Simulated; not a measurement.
# SnCl3: a trial structure relaxed

Aim: relax SnCl3 from this start, ReO3 type (Pm-3m, No. 221), and see where it ends.

Computed with an electronic-structure code (DFT PBE, scalar-relativistic, plane waves, PAW, unless a step's input says otherwise).

## 1. The system as given

Symmetry: Pm-3m, No. 221, cubic system. The conventional cell has a = 5.074 Å, b = 5.074 Å, c = 5.074 Å, α = 90.00°, β = 90.00°, γ = 90.00°. Around Sn (site symmetry m-3m) lie 6 Cl at 2.54 Å. Around Cl (site symmetry 4/mmm) lie 2 Sn at 2.54 Å.

As a file:

```cif
data_structure
_symmetry_space_group_name_H-M 'P 1'
_symmetry_Int_Tables_number 1
_cell_length_a 5.0740
_cell_length_b 5.0740
_cell_length_c 5.0740
_cell_angle_alpha 90.000
_cell_angle_beta 90.000
_cell_angle_gamma 90.000
_cell_volume 130.63
loop_
_atom_site_label
_atom_site_type_symbol
_atom_site_fract_x
_atom_site_fract_y
_atom_site_fract_z
_atom_site_occupancy
Sn1 Sn 0.00000 0.00000 0.00000 1
Cl1 Cl 0.50000 0.00000 0.00000 1
Cl2 Cl 0.00000 0.50000 0.00000 1
Cl3 Cl 0.00000 0.00000 0.50000 1
```

This is candidate A: ReO3 type (Pm-3m, No. 221).

## 2. Quick check of gap, pressure and forces (candidate A)

The input, input.yaml:

```yaml
crystal:
  lattice:
    - [5.0739928685, 0.0, 0.0]
    - [0.0, 5.0739928685, 0.0]
    - [0.0, 0.0, 5.0739928685]
  atoms:
    - { symbol: Sn, position: [0.0, 0.0, 0.0] }
    - { symbol: Cl, position: [0.5, 0.0, 0.0] }
    - { symbol: Cl, position: [0.0, 0.5, 0.0] }
    - { symbol: Cl, position: [0.0, 0.0, 0.5] }
basis:
  ecutwfc: 420
kpoints:
  mp_grid: { grid: [4, 4, 4] }
hamiltonian:
  xc: pbe
scf:
  occupations: { method: gaussian, width: 0.1 }
  lower_state_search: "off"
output:
  forces: true
  stress: true
  eigenvalues: true
```

Command:

```console
$ dft run input.yaml --threads 1 --pin off --max-ram 2560MiB --backend cpu --events-out ev --progress --plain --runs-dir out
```

Output:

```text
Warning: RAYON_NUM_THREADS=1 ignored (pool sized by the plan → 1); use --threads N
Engine: dft, aarch64-unknown-linux-gnu
Pseudopotentials: kind: paw
Pseudopotential: Sn, paw, valence charge 14, recommended cutoff 420 eV (normal), Sn.paw
Pseudopotential: Cl, paw, valence charge 7, recommended cutoff 420 eV (normal), Cl.paw
Functional definition: PBE
  parameter kappa = 0.804
  parameter beta = 0.06672455060314922
  exchange = pbe_x(kappa = kappa, mu = beta*pi^2/3)
  correlation = pbe_c(beta = beta)
Crystal: 4 atoms, lattice volume = 130.632 Å³
Basis set: ecut = 420 eV, 2517 PW (Γ), exchange–correlation on 72×72×72 points (8 copies of the dense FFT grid, shifted against one another)
Bands: 22, of which v1, the nominal top of the filled ones, is band 18 counted from 1 (17 counted from 0)
Symmetry: 48 space group operations
Space group: Pm-3m (ITA 221), of the structure as read, at distance tolerance 5.1e-5 Å
k-points: 10 of 64
Non-local potential: Sn, projectors of the file, l = 0: 2, l = 1: 2, l = 2: 2, l = 3: 2
Non-local potential: Cl, projectors of the file, l = 0: 2, l = 1: 2, l = 2: 2
PAW form: soft (Blöchl's): semilocal exchange-correlation on the pseudo side does not see the compensation charge
PAW one-centre angular grid: Sn, 590 points (default); XC on 64 Gauss nodes
PAW one-centre angular grid: Cl, 110 points (default); XC on 64 Gauss nodes
Initial density: superposition of atomic densities (neutral atoms: chi_scale 0, normalization atom), corrected by the library's trained network
Initial wavefunctions: pseudopotential atomic-orbital guess
Functional: x = pbe(κ = 0.804, μ = 0.2195149727645171), c = pbe(β = 0.06672455060314922)
SCF iter   1: F=—  HF=-9266.027485 eV  |F-HF|=—  |Δ(HF+E_count)|=         —  Δρ=2.38e-3  dr2=2.18e-2  ethr=1.77e-3  ⟨swp⟩=6.8  Hψ=1195  notcnv=0
preconditioner: auto → LDOS  [insulator: Δε(μ)=0.481 eV  Ē_g=15.691 eV  σ=0.100 eV  W_gap=0.83  n_scr=26 (ndim 8)  ℏωp=19.2 eV  f_vac=0.260  D(μ)=1.33/eV (n_scr^D=6)  ε∞_Penn≈2.5  β→1.0]
SCF iter   2: F=—  HF=-9266.026750 eV  |F-HF|=—  |Δ(HF+E_count)|=   7.35e-4  Δρ=1.59e-3  dr2=3.89e-3  ethr=6.22e-5  ⟨swp⟩=2.3  Hψ=461  notcnv=0  defer=3
SCF iter   3: F=—  HF=-9266.025269 eV  |F-HF|=—  |Δ(HF+E_count)|=   1.48e-3  Δρ=8.14e-4  dr2=5.63e-4  ethr=1.11e-5  ⟨swp⟩=2.1  Hψ=376  notcnv=0  defer=3
SCF iter   4: F=—  HF=-9266.025139 eV  |F-HF|=—  |Δ(HF+E_count)|=   1.30e-4  Δρ=1.96e-4  dr2=7.69e-5  ethr=1.61e-6  ⟨swp⟩=2.7  Hψ=372  notcnv=0  defer=3
SCF iter   5: F=—  HF=-9266.025102 eV  |F-HF|=—  |Δ(HF+E_count)|=   3.73e-5  Δρ=5.08e-5  dr2=2.62e-6  ethr=2.20e-7  ⟨swp⟩=2.0  Hψ=383  notcnv=0  defer=3
SCF iter   6: F=-9266.025101 eV  HF=-9266.025101 eV  |F-HF|=1.22e-8  |Δ(HF+E_count)|=   9.36e-7  Δρ=4.94e-6  dr2=3.58e-8  ethr=2.86e-10  ⟨swp⟩=7.2  Hψ=1243  notcnv=0
SCF 1 converged in 6 iterations: F = -9266.025101 eV  dr2 = 3.58e-8
SCF converged after 6 iterations
Free energy (F): -9266.025101 eV
Harris-Foulkes:  -9266.025101 eV  (|F-HF|=1.22e-8)
Internal energy: -9266.018476 eV  (E = F + TS)
E sigma→0 (E₀):  -9266.021788 eV
Entropy (-TS):   -0.006625 eV (-1.656 meV/atom)
Fermi energy:    2.438181 eV
--- Per-component energies (eV) ---
  E_band       = -296.410291
  E_kinetic    = 670.489630
  E_local      = -2723.758229  (includes V_loc(G=0)·N_el)
  E_nonlocal   = 54.264522
  E_hartree    = 1255.851037
  E_xc         = -703.258999
  E_vxc        = -461.222558  (∫ρ·V_xc dr)
  E_paw        = -6115.623711  (= ΣΔE_a)
  E_vpaw       = -347.888617  (= ΣTr[D̂ρ^β])
  E_aug_tail   = 0.000272  (compensation charges beyond the density's cutoff)
  E_ewald      = -1703.982997
  E_smearing   = -0.006625  (= −TS)
  E_closure    = -0.000000  (closes the sum)
  Σ components = -9266.025101   (vs F -9266.025101, Δ=0.00e0)
--- Forces (eV/Å), atoms counted from 1 ---
  atom   1  Sn    -0.00000000    -0.00000000    -0.00000000
  atom   2  Cl     0.00000000    -0.00000000     0.00000000
  atom   3  Cl     0.00000000     0.00000000    -0.00000000
  atom   4  Cl     0.00000000    -0.00000000    -0.00000000
  max |Σ_I F_I| component: 3.32e-30 eV/Å
--- Stress (GPa, compression-positive) ---
        3.313978       0.000000       0.000000
        0.000000       3.313978       0.000000
        0.000000       0.000000       3.313978
  P = ⅓ Tr σ = 3.3140 GPa (33.140 kbar)
--- Band table (eV; the first three rows and the last of 10) ---
  k-point 0: bands = ["-19.6661", "-19.6661", "-19.5207", "-19.5207", "-19.5207", "-13.6145", "-12.2593", "-12.2593", "-3.5222", "-3.5222", "-3.5222", "-2.0715", "-0.0722", "-0.0722", "-0.0722", "-0.0667", "-0.0667", "-0.0667", "7.1820", "9.2128", "9.2128", "9.2128"]
  k-point 1: bands = ["-19.6660", "-19.6499", "-19.5212", "-19.5212", "-19.5206", "-13.4820", "-12.4797", "-12.2570", "-4.2675", "-3.4515", "-3.4515", "-1.1124", "-0.2122", "-0.2122", "-0.1279", "-0.0645", "-0.0645", "0.5114", "7.7553", "8.4205", "9.2816", "9.2816"]
  k-point 2: bands = ["-19.6660", "-19.6335", "-19.5218", "-19.5218", "-19.5206", "-13.2444", "-12.8046", "-12.2547", "-4.6487", "-3.3754", "-3.3754", "-0.9171", "-0.3583", "-0.3583", "-0.1874", "-0.0594", "-0.0594", "2.0308", "6.1302", "9.0152", "9.0954", "9.3819"]
  k-point 9: bands = ["-19.6162", "-19.6162", "-19.5229", "-19.5229", "-19.5229", "-12.7882", "-12.7882", "-12.7882", "-7.2673", "-1.2543", "-1.2543", "-1.2543", "-0.8322", "-0.8322", "0.6026", "0.6026", "0.6026", "4.6685", "4.6685", "4.6685", "5.5535", "8.2678"]
```

Run time: 2.2 s. Hardware: 1 thread of Arm Neoverse V1, shared host; peak memory 0.34 GiB.

From the probe: pressure 3.3 GPa, largest force 0.00 eV/Å, gap on this mesh none (metal). By this gap the next run takes a mesh of 10×10×10.

## 3. Full relaxation (candidate A)

input.yaml: that of step 2 with these lines changed.

```diff
@@ -13,3 +13,3 @@
 kpoints:
-  mp_grid: { grid: [4, 4, 4] }
+  mp_grid: { grid: [10, 10, 10] }
 hamiltonian:
@@ -18,3 +18,2 @@
   occupations: { method: gaussian, width: 0.1 }
-  lower_state_search: "off"
 output:
@@ -23 +22,6 @@
   eigenvalues: true
+relax:
+  adjacent_minimum: "off"
+  f_tol: 0.01
+  max_steps: 80
+  cell: { stress_tol: 0.05 }
```

Command:

```console
$ dft run input.yaml --threads 1 --pin off --max-ram 2560MiB --backend cpu --events-out ev --progress --plain --runs-dir out
```

Output:

```text
Warning: RAYON_NUM_THREADS=1 ignored (pool sized by the plan → 1); use --threads N
[... 9 set-up lines as earlier in the session ...]
Crystal: 4 atoms, lattice volume = 130.632 Å³
Basis set: ecut = 420 eV, 2517 PW (Γ), exchange–correlation on 72×72×72 points (8 copies of the dense FFT grid, shifted against one another)
Bands: 22, of which v1, the nominal top of the filled ones, is band 18 counted from 1 (17 counted from 0)
[... 2 set-up lines as earlier in the session ...]
k-points: 56 of 1000
[... 8 set-up lines as earlier in the session ...]
SCF iter   1: F=—  HF=-9265.967368 eV  |F-HF|=—  |Δ(HF+E_count)|=         —  Δρ=2.55e-3  dr2=2.41e-2  ethr=1.77e-3  ⟨swp⟩=6.5  Hψ=6629  notcnv=0
preconditioner: auto → none  [metal: Δε(μ)=0.065 eV  Ē_g=15.699 eV  σ=0.100 eV  W_gap=0.35  n_scr=26 (ndim 8)  ℏωp=19.2 eV  f_vac=0.260  D(μ)=0.57/eV (n_scr^D=0)  sad-step TF]
SCF iter   2: F=—  HF=-9265.963952 eV  |F-HF|=—  |Δ(HF+E_count)|=   3.42e-3  Δρ=1.62e-3  dr2=1.35e-2  ethr=6.89e-5  ⟨swp⟩=1.2  Hψ=1696  notcnv=0  defer=13
SCF iter   3: F=—  HF=-9265.963558 eV  |F-HF|=—  |Δ(HF+E_count)|=   3.93e-4  Δρ=7.98e-4  dr2=1.11e-3  ethr=3.85e-5  ⟨swp⟩=2.9  Hψ=2377  notcnv=0  defer=13
SCF iter   4: F=—  HF=-9265.964238 eV  |F-HF|=—  |Δ(HF+E_count)|=   6.80e-4  Δρ=1.37e-4  dr2=3.84e-5  ethr=3.18e-6  ⟨swp⟩=2.0  Hψ=2195  notcnv=0  defer=13
SCF iter   5: F=—  HF=-9265.964174 eV  |F-HF|=—  |Δ(HF+E_count)|=   6.38e-5  Δρ=3.43e-5  dr2=1.57e-6  ethr=1.10e-7  ⟨swp⟩=2.0  Hψ=1718  notcnv=0  defer=13
SCF iter   6: F=—  HF=-9265.964174 eV  |F-HF|=—  |Δ(HF+E_count)|=   6.91e-7  Δρ=1.14e-5  dr2=1.78e-7  ethr=4.50e-9  ⟨swp⟩=2.1  Hψ=1807  notcnv=0  defer=13
SCF iter   7: F=-9265.964174 eV  HF=-9265.964174 eV  |F-HF|=1.16e-9  |Δ(HF+E_count)|=   9.11e-8  Δρ=1.55e-6  dr2=2.03e-9  ethr=2.86e-10  ⟨swp⟩=8.6  Hψ=6229  notcnv=0
SCF 1 converged in 7 iterations: F = -9265.964174 eV  dr2 = 2.03e-9
relax step   1: F+E_penalty+E_count = -9265.96417372 eV  Δ(F+E_penalty+E_count) = +0.000e0 eV  max|allowed force component| = 1.903e-29 eV/Å  Δτ_max = 0.0000 Å  P = +3.421 GPa  Ω = 130.632 Å³  (7 SCF iters, dr2 threshold 1.00e-7 eV, accepted)
Crystal: 4 atoms, lattice volume = 143.206 Å³
Basis set: ecut = 420 eV, 2801 PW (Γ), exchange–correlation on 72×72×72 points (8 copies of the dense FFT grid, shifted against one another)
Initial density: handed on by an earlier stage of this run
Initial wavefunctions: those handed on with the density
iter 1 solved again at ethr=7.83e-5 eV; its pass at ethr=3.10e-3 eV (dr2=2.74e-2 eV) is discarded
SCF iter   1: F=—  HF=-9266.087225 eV  |F-HF|=—  |Δ(HF+E_count)|=         —  Δρ=2.50e-3  dr2=2.42e-2  ethr=7.83e-5  ⟨swp⟩=2.1  Hψ=7944  notcnv=0
preconditioner: auto → none  [metal: Δε(μ)=0.096 eV  Ē_g=15.204 eV  σ=0.100 eV  W_gap=0.47  n_scr=26 (ndim 8)  ℏωp=18.4 eV  f_vac=0.284  D(μ)=0.60/eV (n_scr^D=0)]
SCF iter   2: F=—  HF=-9266.076519 eV  |F-HF|=—  |Δ(HF+E_count)|=   1.07e-2  Δρ=8.29e-4  dr2=1.48e-3  ethr=6.92e-5  ⟨swp⟩=2.0  Hψ=2421  notcnv=0
SCF iter   3: F=—  HF=-9266.076103 eV  |F-HF|=—  |Δ(HF+E_count)|=   4.16e-4  Δρ=3.22e-4  dr2=1.59e-4  ethr=4.24e-6  ⟨swp⟩=2.0  Hψ=1927  notcnv=0
SCF iter   4: F=—  HF=-9266.076146 eV  |F-HF|=—  |Δ(HF+E_count)|=   4.28e-5  Δρ=1.02e-4  dr2=1.30e-5  ethr=4.53e-7  ⟨swp⟩=2.1  Hψ=1682  notcnv=0
SCF iter   5: F=—  HF=-9266.076155 eV  |F-HF|=—  |Δ(HF+E_count)|=   9.33e-6  Δρ=2.27e-5  dr2=5.46e-7  ethr=3.72e-8  ⟨swp⟩=2.0  Hψ=1765  notcnv=0
SCF iter   6: F=-9266.076156 eV  HF=-9266.076156 eV  |F-HF|=1.23e-8  |Δ(HF+E_count)|=   6.58e-7  Δρ=3.36e-6  dr2=8.70e-9  ethr=1.14e-9  ⟨swp⟩=7.0  Hψ=5445  notcnv=0
SCF 2 converged in 6 iterations: F = -9266.076156 eV  dr2 = 8.70e-9
relax step   2: F+E_penalty+E_count = -9266.07615606 eV  Δ(F+E_penalty+E_count) = -1.120e-1 eV  max|allowed force component| = 3.708e-29 eV/Å  Δτ_max = 0.0000 Å  P = -0.209 GPa  Ω = 143.206 Å³  energy of the carried Pulay correction = -1.828e-3 eV  (6 SCF iters, dr2 threshold 4.00e-7 eV, accepted)
Crystal: 4 atoms, lattice volume = 142.417 Å³
iter 1 solved again at ethr=3.78e-7 eV; its pass at ethr=3.10e-3 eV (dr2=1.32e-4 eV) is discarded
SCF iter   1: F=—  HF=-9266.076859 eV  |F-HF|=—  |Δ(HF+E_count)|=         —  Δρ=1.41e-4  dr2=7.46e-5  ethr=3.78e-7  ⟨swp⟩=2.7  Hψ=7127  notcnv=0
preconditioner: auto → none  [metal: Δε(μ)=0.087 eV  Ē_g=15.293 eV  σ=0.100 eV  W_gap=0.44  n_scr=26 (ndim 8)  ℏωp=18.4 eV  f_vac=0.272  D(μ)=0.61/eV (n_scr^D=0)]
SCF iter   2: F=—  HF=-9266.076865 eV  |F-HF|=—  |Δ(HF+E_count)|=   5.13e-6  Δρ=4.50e-5  dr2=4.23e-6  ethr=2.13e-7  ⟨swp⟩=2.0  Hψ=2024  notcnv=0
SCF iter   3: F=—  HF=-9266.076863 eV  |F-HF|=—  |Δ(HF+E_count)|=   1.34e-6  Δρ=1.74e-5  dr2=4.46e-7  ethr=1.21e-8  ⟨swp⟩=2.0  Hψ=1917  notcnv=0
SCF iter   4: F=-9266.076863 eV  HF=-9266.076863 eV  |F-HF|=1.47e-8  |Δ(HF+E_count)|=   8.05e-9  Δρ=5.41e-6  dr2=3.71e-8  ethr=3.12e-10  ⟨swp⟩=7.0  Hψ=5828  notcnv=0
SCF 3 converged in 4 iterations: F = -9266.076863 eV  dr2 = 3.71e-8
relax step   3: F+E_penalty+E_count = -9266.07686320 eV  Δ(F+E_penalty+E_count) = -7.071e-4 eV  max|allowed force component| = 1.276e-30 eV/Å  Δτ_max = 0.0000 Å  P = -0.032 GPa  Ω = 142.417 Å³  energy of the carried Pulay correction = -1.719e-3 eV  (4 SCF iters, dr2 threshold 1.09e-7 eV, accepted)
Initial wavefunctions: pseudopotential atomic-orbital guess (no wavefunctions were taken with the density)
iter 1 solved again at ethr=3.08e-7 eV; its pass at ethr=3.10e-3 eV (dr2=1.08e-4 eV) is discarded
SCF iter   1: F=—  HF=-9266.078452 eV  |F-HF|=—  |Δ(HF+E_count)|=         —  Δρ=6.42e-5  dr2=7.94e-7  ethr=3.08e-7  ⟨swp⟩=3.1  Hψ=10092  notcnv=0
preconditioner: auto → none  [metal: Δε(μ)=0.087 eV  Ē_g=15.290 eV  σ=0.100 eV  W_gap=0.44  n_scr=26 (ndim 8)  ℏωp=18.4 eV  f_vac=0.272  D(μ)=0.61/eV (n_scr^D=0)]
SCF iter   2: F=—  HF=-9266.078499 eV  |F-HF|=—  |Δ(HF+E_count)|=   4.70e-5  Δρ=3.10e-5  dr2=2.08e-7  ethr=2.27e-9  ⟨swp⟩=2.0  Hψ=2147  notcnv=0
SCF iter   3: F=—  HF=-9266.078503 eV  |F-HF|=—  |Δ(HF+E_count)|=   3.57e-6  Δρ=6.02e-6  dr2=1.35e-8  ethr=5.93e-10  ⟨swp⟩=2.4  Hψ=2112  notcnv=0
SCF iter   4: F=—  HF=-9266.078503 eV  |F-HF|=—  |Δ(HF+E_count)|=   1.78e-7  Δρ=1.17e-6  dr2=1.99e-9  ethr=3.85e-11  ⟨swp⟩=2.0  Hψ=2215  notcnv=0
SCF iter   5: F=-9266.078503 eV  HF=-9266.078503 eV  |F-HF|=3.64e-11  |Δ(HF+E_count)|=  7.28e-12  Δρ=2.58e-7  dr2=3.87e-11  ethr=1.00e-12  ⟨swp⟩=4.5  Hψ=6141  notcnv=0
SCF 4 converged in 5 iterations: F = -9266.078503 eV  dr2 = 3.87e-11
relax step   4: F+E_penalty+E_count = -9266.07850318 eV  Δ(F+E_penalty+E_count) = -1.640e-3 eV  max|allowed force component| = 6.409e-31 eV/Å  Δτ_max = 0.0000 Å  P = -0.034 GPa  Ω = 142.417 Å³  stress off target by 3.44e-2 GPa  SCF on the basis re-selected at this cell (its energy is not comparable with the rows above)  (5 SCF iters)
basis re-selected at this cell: Δ(F+E_penalty+E_count) = -1.640e-3 eV, ΔP = -0.002 GPa vs the last step (what re-selecting the basis moved, of the pressure what is left beyond the Pulay correction that the steps carried, after the strain that the cell walked since its last selection, with what the two solves' SCF thresholds leave and, on support functions, any second-order correction that the steps lacked; it is no measure of the basis error at this ecutwfc). This SCF's stress stands 3.44e-2 GPa from its target on what of the cell is left free (relax.cell.stress_tol is 5.00e-2 GPa) and its largest allowed force component is 6.41e-31 eV/Å (relax.f_tol is 1.00e-2 eV/Å): within both
SCF converged after 5 iterations
Free energy (F): -9266.078503 eV
Harris-Foulkes:  -9266.078503 eV  (|F-HF|=3.64e-11)
Internal energy: -9266.075443 eV  (E = F + TS)
E sigma→0 (E₀):  -9266.076973 eV
Entropy (-TS):   -0.003060 eV (-0.765 meV/atom)
Fermi energy:    1.017179 eV
--- Per-component energies (eV) ---
  E_band       = -319.316892
  E_kinetic    = 666.424992
  E_local      = -2794.533072  (includes V_loc(G=0)·N_el)
  E_nonlocal   = 53.811708
  E_hartree    = 1280.579337
  E_xc         = -701.634369
  E_vxc        = -458.985190  (∫ρ·V_xc dr)
  E_paw        = -6115.100567  (= ΣΔE_a)
  E_vpaw       = -347.194301  (= ΣTr[D̂ρ^β])
  E_aug_tail   = 0.000272  (compensation charges beyond the density's cutoff)
  E_ewald      = -1655.623744
  E_smearing   = -0.003060  (= −TS)
  E_closure    = 0.000000  (closes the sum)
  Σ components = -9266.078503   (vs F -9266.078503, Δ=0.00e0)
--- Forces (eV/Å), atoms counted from 1 ---
  atom   1  Sn     0.00000000     0.00000000     0.00000000
  atom   2  Cl     0.00000000    -0.00000000     0.00000000
  atom   3  Cl    -0.00000000     0.00000000     0.00000000
  atom   4  Cl    -0.00000000     0.00000000    -0.00000000
  max |Σ_I F_I| component: 6.66e-31 eV/Å
--- Stress (GPa, compression-positive) ---
       -0.034444       0.000000       0.000000
        0.000000      -0.034444      -0.000000
        0.000000      -0.000000      -0.034444
  P = ⅓ Tr σ = -0.0344 GPa (-0.344 kbar)
--- Band table (eV; the first three rows and the last of 56) ---
  k-point 0: bands = ["-20.5233", "-20.5233", "-20.4281", "-20.4281", "-20.4281", "-13.9685", "-12.8997", "-12.8997", "-3.8685", "-3.8685", "-3.8685", "-3.2067", "-0.6956", "-0.6956", "-0.6956", "-0.6754", "-0.6754", "-0.6754", "6.5216", "8.5539", "8.5539", "8.5539"]
  k-point 1: bands = ["-20.5233", "-20.5214", "-20.4282", "-20.4282", "-20.4281", "-13.9502", "-12.9282", "-12.8994", "-4.2399", "-3.8573", "-3.8573", "-2.7435", "-0.7109", "-0.7109", "-0.6847", "-0.6817", "-0.6817", "-0.6680", "6.6096", "8.4452", "8.4452", "8.5755"]
  k-point 2: bands = ["-20.5233", "-20.5163", "-20.4283", "-20.4283", "-20.4281", "-13.8967", "-13.0085", "-12.8986", "-4.7002", "-3.8272", "-3.8272", "-2.0770", "-0.7672", "-0.7672", "-0.7090", "-0.6825", "-0.6825", "-0.5256", "6.8597", "7.6226", "8.2881", "8.2881"]
  k-point 55: bands = ["-20.4922", "-20.4922", "-20.4295", "-20.4295", "-20.4295", "-13.2981", "-13.2981", "-13.2981", "-7.5691", "-1.7012", "-1.7012", "-1.7012", "-1.5142", "-1.5142", "-0.1066", "-0.1066", "-0.1066", "3.7051", "3.7051", "3.7051", "3.9154", "7.7245"]
--- Relaxed structure (3 steps of the walk, 3 accepted, 1 SCFs on fresh bases) ---
  F+E_penalty+E_count = -9266.07850318 eV   max|allowed force component| = 6.409e-31 eV/Å   (the final SCF, on the basis selected at the relaxed cell)
  cell:  # Å, volume = 142.4165 Å³
    - [5.22219955088523, -1.1234591342258877e-33, -4.333342374871281e-34]
    - [-1.1234591342258877e-33, 5.22219955088523, 0.0]
    - [-5.6172956711294385e-34, 2.5679065925163143e-34, 5.22219955088523]
  atoms:
    - { symbol: Sn, position: [1.796626175812473e-33, -1.0754452460849408e-33, -2.4039364324252116e-34] }
    - { symbol: Cl, position: [0.5, 7.970947118041658e-34, -3.795689103828736e-35] }
    - { symbol: Cl, position: [-8.350516028423999e-34, 0.5, -1.8978445519147137e-34] }
    - { symbol: Cl, position: [-1.746016987761441e-33, -6.326148506384644e-35, 0.5] }
```

Run time: 43 s. Hardware: 1 thread of Arm Neoverse V1, shared host; peak memory 0.46 GiB.

Step by step:

| step | energy from step 1 (eV/cell) | largest force component (eV/Å) | pressure (GPa) | volume (Å³) |
| --- | --- | --- | --- | --- |
| 1 | 0.0000 | 0.0000 | 3.42 | 130.63 |
| 2 | -0.1120 | 0.0000 | -0.21 | 143.21 |
| 3 | -0.1127 | 0.0000 | -0.03 | 142.42 |
| 4 | -0.1143 | 0.0000 | -0.03 | 142.42 |

Step 1 is the start. Step 4 repeats the geometry before it on a plane-wave basis chosen anew for that cell, so its energy need not be comparable with the rows above.

|  | before | after | change |
| --- | --- | --- | --- |
| a (Å) | 5.074 | 5.222 | +2.9 % |
| b (Å) | 5.074 | 5.222 | +2.9 % |
| c (Å) | 5.074 | 5.222 | +2.9 % |
| volume (Å³/atom) | 32.66 | 35.60 | +9.0 % |
| shortest distance (Å) | 2.537 | 2.611 | +2.9 % |
| space group (0.01 Å) | Pm-3m | Pm-3m | same |

Forces and stress were held to the start's 48 operations: a distortion of lower symmetry was not tested.

(Continued in part 2 of 2.)
